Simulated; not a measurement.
# NaAl3O: a trial structure relaxed, part 2 of 3

Where does this trial cell of NaAl3O go when cell and atoms are let free?

DFT PBE, scalar-relativistic, plane waves, PAW. Earlier steps stand in the parts before.

## (4) Rough relaxation on the coarse mesh

Input file input.yaml:

```yaml
crystal:
  lattice:
    - [4.3128332, 0.0, 0.0]
    - [0.0, 4.3128332, 0.0]
    - [0.0, 0.0, 4.3128332]
  atoms:
    - { symbol: Na, position: [0.5, 0.5, 0.5] }
    - { symbol: Al, position: [0.0, 0.5, 0.5] }
    - { symbol: Al, position: [0.5, 0.0, 0.5] }
    - { symbol: Al, position: [0.5, 0.5, 0.0] }
    - { symbol: O, position: [0.0, 0.0, 0.0] }
basis:
  ecutwfc: 420
kpoints:
  mp_grid: { grid: [4, 4, 4] }
hamiltonian:
  xc: pbe
scf:
  occupations: { method: gaussian, width: 0.1 }
  lower_state_search: "off"
output:
  forces: true
  stress: true
  eigenvalues: true
relax:
  adjacent_minimum: "off"
  f_tol: 0.04
  max_steps: 70
  cell: { stress_tol: 0.4 }
```

Launch:

```console
> dft run input.yaml --threads 1 --pin off --max-ram 2560MiB --backend cpu --events-out ev --progress --plain --runs-dir out
```

The log of the run:

```text
Warning: RAYON_NUM_THREADS=1 ignored (pool sized by the plan → 1); use --threads N
Engine: dft, aarch64-unknown-linux-gnu
Pseudopotentials: kind: paw
Pseudopotential: Na, paw, valence charge 9, recommended cutoff 420 eV (normal), Na.paw
Pseudopotential: Al, paw, valence charge 3, recommended cutoff 420 eV (normal), Al.paw
Pseudopotential: O, paw, valence charge 6, recommended cutoff 420 eV (normal), O.paw
Functional definition: PBE
  parameter kappa = 0.804
  parameter beta = 0.06672455060314922
  exchange = pbe_x(kappa = kappa, mu = beta*pi^2/3)
  correlation = pbe_c(beta = beta)
Crystal: 5 atoms, lattice volume = 80.221 Å³
Basis set: ecut = 420 eV, 1551 PW (Γ), exchange–correlation on 60×60×60 points (8 copies of the dense FFT grid, shifted against one another)
Bands: 17, of which v1, the nominal top of the filled ones, is band 12 counted from 1 (11 counted from 0)
Symmetry: 48 space group operations
Space group: Pm-3m (ITA 221), of the structure as read, at distance tolerance 4.3e-5 Å
k-points: 10 of 64
Non-local potential: Na, projectors of the file, l = 0: 3, l = 1: 2, l = 2: 1
Non-local potential: Al, projectors of the file, l = 0: 2, l = 1: 2, l = 2: 1
Non-local potential: O, projectors of the file, l = 0: 2, l = 1: 2, l = 2: 1
PAW form: soft (Blöchl's): semilocal exchange-correlation on the pseudo side does not see the compensation charge
PAW one-centre angular grid: Na, 110 points (default); XC on 64 Gauss nodes
PAW one-centre angular grid: Al, 110 points (default); XC on 64 Gauss nodes
PAW one-centre angular grid: O, 110 points (default); XC on 64 Gauss nodes
Initial density: superposition of atomic densities (neutral atoms: chi_scale 0, normalization atom), corrected by the library's trained network
Initial wavefunctions: pseudopotential atomic-orbital guess
Functional: x = pbe(κ = 0.804, μ = 0.2195149727645171), c = pbe(β = 0.06672455060314922)
SCF iter   1: F=—  HF=-3659.511657 eV  |F-HF|=—  |Δ(HF+E_count)|=         —  Δρ=1.18e-1  dr2=2.42e1  ethr=1.77e-3  ⟨swp⟩=6.2  Hψ=947  notcnv=0
preconditioner: auto → Kerker (q_TF=auto, 2.231 Å⁻¹)  [metal: Δε(μ)=0.072 eV  Ē_g=6.540 eV  σ=0.100 eV  W_gap=0.36  n_scr=18 (ndim 8)  ℏωp=15.5 eV  f_vac=0.000  D(μ)=4.17/eV (n_scr^D=32)]
SCF iter   2: F=—  HF=-3655.815390 eV  |F-HF|=—  |Δ(HF+E_count)|=    3.70e0  Δρ=9.49e-2  dr2=6.93e0  ethr=1.77e-3  ⟨swp⟩=3.7  Hψ=474  notcnv=0  defer=4
preconditioner: auto → Resta (q_TF=auto, 2.231 Å⁻¹)  ε∞=6.7  [insulator: Δε(μ)=0.189 eV  Ē_g=6.969 eV  σ=0.100 eV  W_gap=0.81  n_scr=18 (ndim 8)  ℏωp=16.6 eV  f_vac=0.000  D(μ)=3.13/eV (n_scr^D=26)  ε∞_Penn≈6.7]
SCF iter   3: F=—  HF=-3654.590311 eV  |F-HF|=—  |Δ(HF+E_count)|=    1.23e0  Δρ=3.15e-2  dr2=2.40e0  ethr=1.77e-3  ⟨swp⟩=2.5  Hψ=377  notcnv=0  defer=3
SCF iter   4: F=—  HF=-3653.901902 eV  |F-HF|=—  |Δ(HF+E_count)|=   6.88e-1  Δρ=4.14e-2  dr2=1.92e0  ethr=1.77e-3  ⟨swp⟩=3.7  Hψ=431  notcnv=0  defer=3
SCF iter   5: F=—  HF=-3653.737477 eV  |F-HF|=—  |Δ(HF+E_count)|=   1.64e-1  Δρ=1.49e-2  dr2=2.80e-1  ethr=1.77e-3  ⟨swp⟩=2.0  Hψ=278  notcnv=0  defer=3
SCF iter   6: F=—  HF=-3653.715661 eV  |F-HF|=—  |Δ(HF+E_count)|=   2.18e-2  Δρ=3.42e-3  dr2=1.71e-2  ethr=1.17e-3  ⟨swp⟩=1.9  Hψ=184  notcnv=0  defer=3
SCF iter   7: F=—  HF=-3653.713638 eV  |F-HF|=—  |Δ(HF+E_count)|=   2.02e-3  Δρ=3.40e-4  dr2=7.23e-5  ethr=7.14e-5  ⟨swp⟩=1.2  Hψ=213  notcnv=0  defer=3
SCF iter   8: F=—  HF=-3653.713853 eV  |F-HF|=—  |Δ(HF+E_count)|=   2.16e-4  Δρ=9.07e-4  dr2=1.08e-3  ethr=3.01e-7  ⟨swp⟩=2.0  Hψ=262  notcnv=0  defer=3
SCF iter   9: F=—  HF=-3653.713763 eV  |F-HF|=—  |Δ(HF+E_count)|=   9.02e-5  Δρ=1.36e-4  dr2=2.74e-5  ethr=3.01e-7  ⟨swp⟩=2.3  Hψ=233  notcnv=0  defer=3
SCF iter  10: F=—  HF=-3653.713761 eV  |F-HF|=—  |Δ(HF+E_count)|=   2.32e-6  Δρ=1.71e-5  dr2=4.65e-7  ethr=1.14e-7  ⟨swp⟩=1.0  Hψ=167  notcnv=0  defer=3
SCF iter  11: F=-3653.713761 eV  HF=-3653.713761 eV  |F-HF|=1.10e-9  |Δ(HF+E_count)|=   2.24e-9  Δρ=1.28e-6  dr2=2.02e-9  ethr=4.17e-10  ⟨swp⟩=7.0  Hψ=764  notcnv=0
SCF 1 converged in 11 iterations: F = -3653.713761 eV  dr2 = 2.02e-9
relax step   1: F+E_penalty+E_count = -3653.71376081 eV  Δ(F+E_penalty+E_count) = +0.000e0 eV  max|allowed force component| = 3.833e-29 eV/Å  Δτ_max = 0.0000 Å  P = +27.716 GPa  Ω = 80.221 Å³  (11 SCF iters, dr2 threshold 1.00e-7 eV, accepted)
Crystal: 5 atoms, lattice volume = 92.535 Å³
Basis set: ecut = 420 eV, 1839 PW (Γ), exchange–correlation on 60×60×60 points (8 copies of the dense FFT grid, shifted against one another)
Initial density: handed on by an earlier stage of this run
Initial wavefunctions: those handed on with the density
SCF iter   1: F=—  HF=-3655.510057 eV  |F-HF|=—  |Δ(HF+E_count)|=         —  Δρ=3.83e-2  dr2=2.29e0  ethr=3.10e-3  ⟨swp⟩=5.6  Hψ=861  notcnv=0
preconditioner: auto → Kerker (q_TF=auto, 2.179 Å⁻¹)  [metal: Δε(μ)=0.024 eV  Ē_g=5.083 eV  σ=0.100 eV  W_gap=0.14  n_scr=18 (ndim 8)  ℏωp=14.4 eV  f_vac=0.000  D(μ)=5.96/eV (n_scr^D=80)]
SCF iter   2: F=—  HF=-3655.304982 eV  |F-HF|=—  |Δ(HF+E_count)|=   2.05e-1  Δρ=1.35e-2  dr2=4.00e-1  ethr=3.10e-3  ⟨swp⟩=1.5  Hψ=261  notcnv=0  defer=1
SCF iter   3: F=—  HF=-3655.266030 eV  |F-HF|=—  |Δ(HF+E_count)|=   3.90e-2  Δρ=5.60e-3  dr2=2.50e-2  ethr=1.67e-3  ⟨swp⟩=1.1  Hψ=169  notcnv=0  defer=1
SCF iter   4: F=—  HF=-3655.264695 eV  |F-HF|=—  |Δ(HF+E_count)|=   1.34e-3  Δρ=2.48e-3  dr2=1.32e-2  ethr=1.04e-4  ⟨swp⟩=2.1  Hψ=261  notcnv=0  defer=2
SCF iter   5: F=—  HF=-3655.263761 eV  |F-HF|=—  |Δ(HF+E_count)|=   9.34e-4  Δρ=9.79e-4  dr2=2.46e-3  ethr=5.51e-5  ⟨swp⟩=1.0  Hψ=167  notcnv=0  defer=2
SCF iter   6: F=—  HF=-3655.263530 eV  |F-HF|=—  |Δ(HF+E_count)|=   2.31e-4  Δρ=4.39e-4  dr2=2.57e-4  ethr=1.03e-5  ⟨swp⟩=1.1  Hψ=169  notcnv=0  defer=2
SCF iter   7: F=—  HF=-3655.263749 eV  |F-HF|=—  |Δ(HF+E_count)|=   2.19e-4  Δρ=1.50e-4  dr2=3.13e-5  ethr=1.07e-6  ⟨swp⟩=1.0  Hψ=175  notcnv=0  defer=2
SCF iter   8: F=—  HF=-3655.263747 eV  |F-HF|=—  |Δ(HF+E_count)|=   1.99e-6  Δρ=4.00e-5  dr2=2.46e-6  ethr=1.31e-7  ⟨swp⟩=1.0  Hψ=167  notcnv=0  defer=2
SCF iter   9: F=-3655.263747 eV  HF=-3655.263747 eV  |F-HF|=9.21e-8  |Δ(HF+E_count)|=   1.72e-7  Δρ=7.84e-6  dr2=9.80e-8  ethr=2.08e-9  ⟨swp⟩=5.8  Hψ=587  notcnv=0
SCF 2 converged in 9 iterations: F = -3655.263747 eV  dr2 = 9.80e-8
relax step   2: F+E_penalty+E_count = -3655.26374659 eV  Δ(F+E_penalty+E_count) = -1.550e0 eV  max|allowed force component| = 6.659e-30 eV/Å  Δτ_max = 0.0000 Å  P = +14.248 GPa  Ω = 92.535 Å³  energy of the carried Pulay correction = -1.388e-2 eV  (9 SCF iters, dr2 threshold 5.00e-7 eV, accepted)
Crystal: 5 atoms, lattice volume = 106.048 Å³
Basis set: ecut = 420 eV, 2103 PW (Γ), exchange–correlation on 60×60×60 points (8 copies of the dense FFT grid, shifted against one another)
SCF iter   1: F=—  HF=-3656.302736 eV  |F-HF|=—  |Δ(HF+E_count)|=         —  Δρ=3.67e-2  dr2=2.50e0  ethr=3.10e-3  ⟨swp⟩=5.4  Hψ=854  notcnv=0
preconditioner: auto → Kerker (q_TF=auto, 2.130 Å⁻¹)  [metal: Δε(μ)=0.088 eV  Ē_g=4.675 eV  σ=0.100 eV  W_gap=0.40  n_scr=18 (ndim 8)  ℏωp=13.5 eV  f_vac=0.000  D(μ)=5.57/eV (n_scr^D=56)]
SCF iter   2: F=—  HF=-3656.102657 eV  |F-HF|=—  |Δ(HF+E_count)|=   2.00e-1  Δρ=1.08e-2  dr2=3.08e-1  ethr=3.10e-3  ⟨swp⟩=1.4  Hψ=258  notcnv=0
SCF iter   3: F=—  HF=-3656.077566 eV  |F-HF|=—  |Δ(HF+E_count)|=   2.51e-2  Δρ=4.90e-3  dr2=2.34e-2  ethr=1.28e-3  ⟨swp⟩=1.0  Hψ=167  notcnv=0  defer=1
SCF iter   4: F=—  HF=-3656.076225 eV  |F-HF|=—  |Δ(HF+E_count)|=   1.34e-3  Δρ=2.39e-3  dr2=1.35e-2  ethr=9.76e-5  ⟨swp⟩=2.0  Hψ=265  notcnv=0  defer=2
SCF iter   5: F=—  HF=-3656.075504 eV  |F-HF|=—  |Δ(HF+E_count)|=   7.21e-4  Δρ=1.34e-3  dr2=4.57e-3  ethr=5.61e-5  ⟨swp⟩=1.0  Hψ=167  notcnv=0  defer=2
SCF iter   6: F=—  HF=-3656.075171 eV  |F-HF|=—  |Δ(HF+E_count)|=   3.33e-4  Δρ=1.04e-4  dr2=3.73e-5  ethr=1.91e-5  ⟨swp⟩=1.0  Hψ=167  notcnv=0  defer=2
SCF iter   7: F=—  HF=-3656.075626 eV  |F-HF|=—  |Δ(HF+E_count)|=   4.55e-4  Δρ=6.78e-5  dr2=9.62e-6  ethr=1.55e-7  ⟨swp⟩=2.1  Hψ=252  notcnv=0  defer=2
SCF iter   8: F=-3656.075626 eV  HF=-3656.075626 eV  |F-HF|=3.95e-7  |Δ(HF+E_count)|=   3.52e-7  Δρ=1.43e-5  dr2=4.36e-7  ethr=2.08e-9  ⟨swp⟩=4.4  Hψ=674  notcnv=0
SCF 3 converged in 8 iterations: F = -3656.075626 eV  dr2 = 4.36e-7
relax step   3: F+E_penalty+E_count = -3656.07562561 eV  Δ(F+E_penalty+E_count) = -8.119e-1 eV  max|allowed force component| = 8.507e-30 eV/Å  Δτ_max = 0.0000 Å  P = +6.225 GPa  Ω = 106.048 Å³  energy of the carried Pulay correction = -2.701e-2 eV  (8 SCF iters, dr2 threshold 5.00e-7 eV, accepted)
[... 13 lines left out ...]
relax step   4: F+E_penalty+E_count = -3656.35139265 eV  Δ(F+E_penalty+E_count) = -2.758e-1 eV  max|allowed force component| = 1.003e-29 eV/Å  Δτ_max = 0.0000 Å  P = +0.776 GPa  Ω = 119.550 Å³  energy of the carried Pulay correction = -3.840e-2 eV  (9 SCF iters, dr2 threshold 5.00e-7 eV, accepted)
[... 11 lines left out ...]
relax step   5: F+E_penalty+E_count = -3656.35500334 eV  Δ(F+E_penalty+E_count) = -3.611e-3 eV  max|allowed force component| = 1.337e-29 eV/Å  Δτ_max = 0.0000 Å  P = +0.006 GPa  Ω = 121.754 Å³  energy of the carried Pulay correction = -4.012e-2 eV  (6 SCF iters, dr2 threshold 5.00e-7 eV, accepted)
[... 12 lines left out ...]
relax step   6: F+E_penalty+E_count = -3656.66099687 eV  Δ(F+E_penalty+E_count) = -3.060e-1 eV  max|allowed force component| = 1.010e-29 eV/Å  Δτ_max = 0.0000 Å  P = +2.618 GPa  Ω = 121.754 Å³  stress off target by 2.62e0 GPa  SCF on the basis re-selected at this cell (its energy is not comparable with the rows above)  (7 SCF iters)
[... 13 lines left out ...]
relax step   7: F+E_penalty+E_count = -3656.74052839 eV  Δ(F+E_penalty+E_count) = -7.953e-2 eV  max|allowed force component| = 6.762e-29 eV/Å  Δτ_max = 0.0000 Å  P = +1.019 GPa  Ω = 129.548 Å³  energy of the carried Pulay correction = -6.926e-3 eV  (8 SCF iters, dr2 threshold 5.00e-7 eV, accepted)
[... 12 lines left out ...]
relax step   8: F+E_penalty+E_count = -3656.75159813 eV  Δ(F+E_penalty+E_count) = -1.107e-2 eV  max|allowed force component| = 1.093e-29 eV/Å  Δτ_max = 0.0000 Å  P = -0.016 GPa  Ω = 136.165 Å³  energy of the carried Pulay correction = -1.598e-2 eV  (7 SCF iters, dr2 threshold 5.00e-7 eV, accepted)
iter 1 solved again at ethr=3.30e-6 eV; its pass at ethr=3.10e-3 eV (dr2=7.91e-4 eV) is discarded
SCF iter   1: F=—  HF=-3656.766675 eV  |F-HF|=—  |Δ(HF+E_count)|=         —  Δρ=6.90e-4  dr2=2.63e-4  ethr=3.30e-6  ⟨swp⟩=2.3  Hψ=1312  notcnv=0
preconditioner: auto → Kerker (q_TF=auto, 2.043 Å⁻¹)  [metal: Δε(μ)=0.034 eV  Ē_g=3.913 eV  σ=0.100 eV  W_gap=0.19  n_scr=18 (ndim 8)  ℏωp=11.9 eV  f_vac=0.000  D(μ)=6.37/eV (n_scr^D=56)]
SCF iter   2: F=—  HF=-3656.768337 eV  |F-HF|=—  |Δ(HF+E_count)|=   1.66e-3  Δρ=3.05e-4  dr2=3.00e-5  ethr=1.09e-6  ⟨swp⟩=1.0  Hψ=170  notcnv=0
SCF iter   3: F=—  HF=-3656.768876 eV  |F-HF|=—  |Δ(HF+E_count)|=   5.39e-4  Δρ=3.67e-5  dr2=2.47e-7  ethr=1.25e-7  ⟨swp⟩=2.0  Hψ=247  notcnv=0
SCF iter   4: F=—  HF=-3656.768889 eV  |F-HF|=—  |Δ(HF+E_count)|=   1.26e-5  Δρ=6.16e-6  dr2=4.27e-8  ethr=1.03e-9  ⟨swp⟩=2.0  Hψ=285  notcnv=0
SCF iter   5: F=—  HF=-3656.768889 eV  |F-HF|=—  |Δ(HF+E_count)|=   6.56e-9  Δρ=1.71e-6  dr2=5.59e-9  ethr=1.78e-10  ⟨swp⟩=2.7  Hψ=268  notcnv=0
SCF iter   6: F=-3656.768889 eV  HF=-3656.768889 eV  |F-HF|=4.74e-10  |Δ(HF+E_count)|=   1.92e-9  Δρ=7.94e-7  dr2=9.19e-10  ethr=1.33e-11  ⟨swp⟩=4.6  Hψ=594  notcnv=0
SCF 9 converged in 6 iterations: F = -3656.768889 eV  dr2 = 9.19e-10
relax step   9: F+E_penalty+E_count = -3656.76888879 eV  Δ(F+E_penalty+E_count) = -1.729e-2 eV  max|allowed force component| = 8.178e-30 eV/Å  Δτ_max = 0.0000 Å  P = +0.027 GPa  Ω = 136.165 Å³  stress off target by 2.69e-2 GPa  SCF on the basis re-selected at this cell (its energy is not comparable with the rows above)  (6 SCF iters)
basis re-selected at this cell: Δ(F+E_penalty+E_count) = -1.729e-2 eV, ΔP = +0.043 GPa vs the last step (what re-selecting the basis moved, of the pressure what is left beyond the Pulay correction that the steps carried, after the strain that the cell walked since its last selection, with what the two solves' SCF thresholds leave and, on support functions, any second-order correction that the steps lacked; it is no measure of the basis error at this ecutwfc). This SCF's stress stands 2.69e-2 GPa from its target on what of the cell is left free (relax.cell.stress_tol is 4.00e-1 GPa) and its largest allowed force component is 8.18e-30 eV/Å (relax.f_tol is 4.00e-2 eV/Å): within both
SCF converged after 6 iterations
Free energy (F): -3656.768889 eV
Harris-Foulkes:  -3656.768889 eV  (|F-HF|=4.74e-10)
Internal energy: -3656.737008 eV  (E = F + TS)
E sigma→0 (E₀):  -3656.752949 eV
Entropy (-TS):   -0.031880 eV (-6.376 meV/atom)
Fermi energy:    1.988719 eV
--- Per-component energies (eV) ---
  E_band       = -266.279301
  E_kinetic    = 339.581993
  E_local      = -2110.033362  (includes V_loc(G=0)·N_el)
  E_nonlocal   = 200.194773
  E_hartree    = 800.870980
  E_xc         = -220.314920
  E_vxc        = -215.193940  (∫ρ·V_xc dr)
  E_paw        = -1820.229200  (= ΣΔE_a)
  E_vpaw       = -82.572598  (= ΣTr[D̂ρ^β])
  E_aug_tail   = 0.002199  (compensation charges beyond the density's cutoff)
  E_ewald      = -846.809470
  E_smearing   = -0.031880  (= −TS)
  E_closure    = -0.000000  (closes the sum)
  Σ components = -3656.768889   (vs F -3656.768889, Δ=0.00e0)
--- Forces (eV/Å), atoms counted from 1 ---
  atom   1  Na     0.00000000     0.00000000     0.00000000
  atom   2  Al     0.00000000    -0.00000000    -0.00000000
  atom   3  Al     0.00000000    -0.00000000    -0.00000000
  atom   4  Al     0.00000000    -0.00000000     0.00000000
  atom   5  O      0.00000000     0.00000000    -0.00000000
  max |Σ_I F_I| component: 1.17e-29 eV/Å
--- Stress (GPa, compression-positive) ---
        0.026930       0.000000      -0.000000
        0.000000       0.026930      -0.000000
       -0.000000      -0.000000       0.026930
  P = ⅓ Tr σ = 0.0269 GPa (0.269 kbar)
--- Band table (eV; the first three rows and the last of 10) ---
  k-point 0: bands = ["-50.3701", "-22.3444", "-22.3444", "-22.3444", "-13.2337", "-4.5385", "-0.4611", "-0.4611", "0.5248", "0.5248", "0.5248", "2.0714", "2.0714", "2.0714", "5.3899", "5.3899", "5.3899"]
  k-point 1: bands = ["-50.3700", "-22.3456", "-22.3444", "-22.3444", "-13.2312", "-4.2936", "-1.6593", "-0.3532", "0.7353", "0.7353", "1.3736", "1.9778", "1.9778", "2.4106", "4.4661", "4.4661", "4.5396"]
  k-point 2: bands = ["-50.3700", "-22.3469", "-22.3444", "-22.3444", "-13.2286", "-3.9000", "-2.5205", "-0.2316", "1.0768", "1.0768", "1.3750", "1.7409", "1.7409", "3.7024", "3.8776", "3.8776", "3.9407"]
  k-point 9: bands = ["-50.3699", "-22.3468", "-22.3468", "-22.3468", "-13.2210", "-1.9378", "-1.9378", "-1.9378", "-0.7974", "0.2363", "0.2363", "0.2363", "2.7765", "2.7765", "2.7765", "6.1985", "6.1985"]
--- Relaxed structure (7 steps of the walk, 7 accepted, 2 SCFs on fresh bases) ---
  F+E_penalty+E_count = -3656.76888879 eV   max|allowed force component| = 8.178e-30 eV/Å   (the final SCF, on the basis selected at the relaxed cell)
  cell:  # Å, volume = 136.1655 Å³
    - [5.144648103668757, 6.560198873069022e-33, -1.861732279574328e-33]
    - [5.404640906436681e-33, 5.144648103668757, -1.2839532962581574e-34]
    - [-1.0913603018194337e-33, -3.8518598887744713e-34, 5.144648103668757]
  atoms:
    - { symbol: Na, position: [0.5, 0.5, 0.5] }
    - { symbol: Al, position: [-1.5975494303314095e-36, 0.5, 0.5] }
    - { symbol: Al, position: [0.5, 1.3722353614489741e-36, 0.5] }
    - { symbol: Al, position: [0.5, 0.5, 3.256151705308545e-37] }
    - { symbol: O, position: [-5.55144792882202e-36, -9.535872850935216e-37, -1.302460682062298e-36] }
```

Run time: 14 s. Hardware: 1 thread of Arm Neoverse V2, shared host; peak memory 0.34 GiB.

Step by step:

```
step  energy from step 1 (eV/cell)  largest force component (eV/Å)  pressure (GPa)  volume (Å³)
   1                        0.0000                          0.0000           27.72        80.22
   2                       -1.5500                          0.0000           14.25        92.53
   3                       -2.3619                          0.0000            6.23       106.05
   4                       -2.6376                          0.0000            0.78       119.55
   5                       -2.6412                          0.0000            0.01       121.75
   6                       -2.9472                          0.0000            2.62       121.75
   7                       -3.0268                          0.0000            1.02       129.55
   8                       -3.0378                          0.0000           -0.02       136.17
   9                       -3.0551                          0.0000            0.03       136.17
```

Step 1 is the start. Steps 6, 9 each repeat the geometry before them on a plane-wave basis chosen anew, so the energy can jump there without any move.

|  | before | after | change |
| --- | --- | --- | --- |
| a (Å) | 4.313 | 5.145 | +19.3 % |
| b (Å) | 4.313 | 5.145 | +19.3 % |
| c (Å) | 4.313 | 5.145 | +19.3 % |
| volume (Å³/atom) | 16.04 | 27.23 | +69.7 % |
| shortest distance (Å) | 2.156 | 2.572 | +19.3 % |
| space group (0.01 Å) | Pm-3m | Pm-3m | same |

The run keeps the 48 symmetry operations of the start, so it could not have lowered the symmetry.

## (5) Spin check on a coarse mesh

Input file input.yaml:

```yaml
crystal:
  lattice:
    - [5.1446481037, 0.0, 0.0]
    - [0.0, 5.1446481037, 0.0]
    - [0.0, 0.0, 5.1446481037]
  atoms:
    - { symbol: Na, position: [0.5, 0.5, 0.5] }
    - { symbol: Al, position: [0.0, 0.5, 0.5] }
    - { symbol: Al, position: [0.5, 0.0, 0.5] }
    - { symbol: Al, position: [0.5, 0.5, 0.0] }
    - { symbol: O, position: [0.0, 0.0, 0.0], spin: 1.0 }
basis:
  ecutwfc: 420
kpoints:
  mp_grid: { grid: [4, 4, 4] }
hamiltonian:
  xc: pbe
scf:
  occupations: { method: gaussian, width: 0.1 }
  lower_state_search: "off"
output:
  forces: true
  stress: true
  eigenvalues: true
  populations: true
magnetization:
  spin_polarized: true
```

Launch:

```console
> dft run input.yaml --threads 1 --pin off --max-ram 2560MiB --backend cpu --events-out ev --progress --plain --runs-dir out
```

The log of the run, shortened:

```text
[...]
SCF converged after 25 iterations
Magnetization: 0.4361 μB (12.2180 up, 11.7820 down)
Absolute magnetization: 0.8289 μB (∫|ρ↑−ρ↓|, with the PAW one-centre terms)
Spin contamination: 0.1055 ħ² per cell (⟨S²⟩ above its minimum at these occupations)
[...]
  k-point 0 ↑: bands = ["-50.3573", "-22.3327", "-22.3327", "-22.3327", "-13.7171", "-4.5240", "-0.4254", "-0.4254", "0.3278", "0.3278", "0.3278", "1.8460", "1.8460", "1.8460", "5.4480", "5.4480", "5.4480", "6.1144"]
[...]
--- Löwdin populations: 5 sites ---
  site symbol       q [e]    m [muB]
     0     Na      8.4374     0.0043
     1     Al      2.9447    -0.0414
     2     Al      2.9447    -0.0414
     3     Al      2.9447    -0.0414
     4      O      6.5761     0.5593
  spilling = 0.006352 (of n_electrons = 24.000000)
```

Run time: 8.2 s. Hardware: 1 thread of Arm Neoverse V2, shared host; peak memory 0.35 GiB.

Per atom:

```csv
atom,moment in the atom's sphere (μB),Löwdin electrons
Na1,0.02,8.44
Al2,-0.01,2.94
Al3,-0.01,2.94
Al4,-0.01,2.94
O5,0.52,6.58
```

The Löwdin counts miss 0.15 of the 24 electrons, which the atomic orbitals do not span, so they are no charges.

The same cell is solved with trial moments on O. The largest site moment that stays is 0.52 μB and the cell's total 0.44 μB. The workflow keeps spin only above 0.25 μB on a site, so spin is kept from here on.

(Part 2 of 3 ends here.)
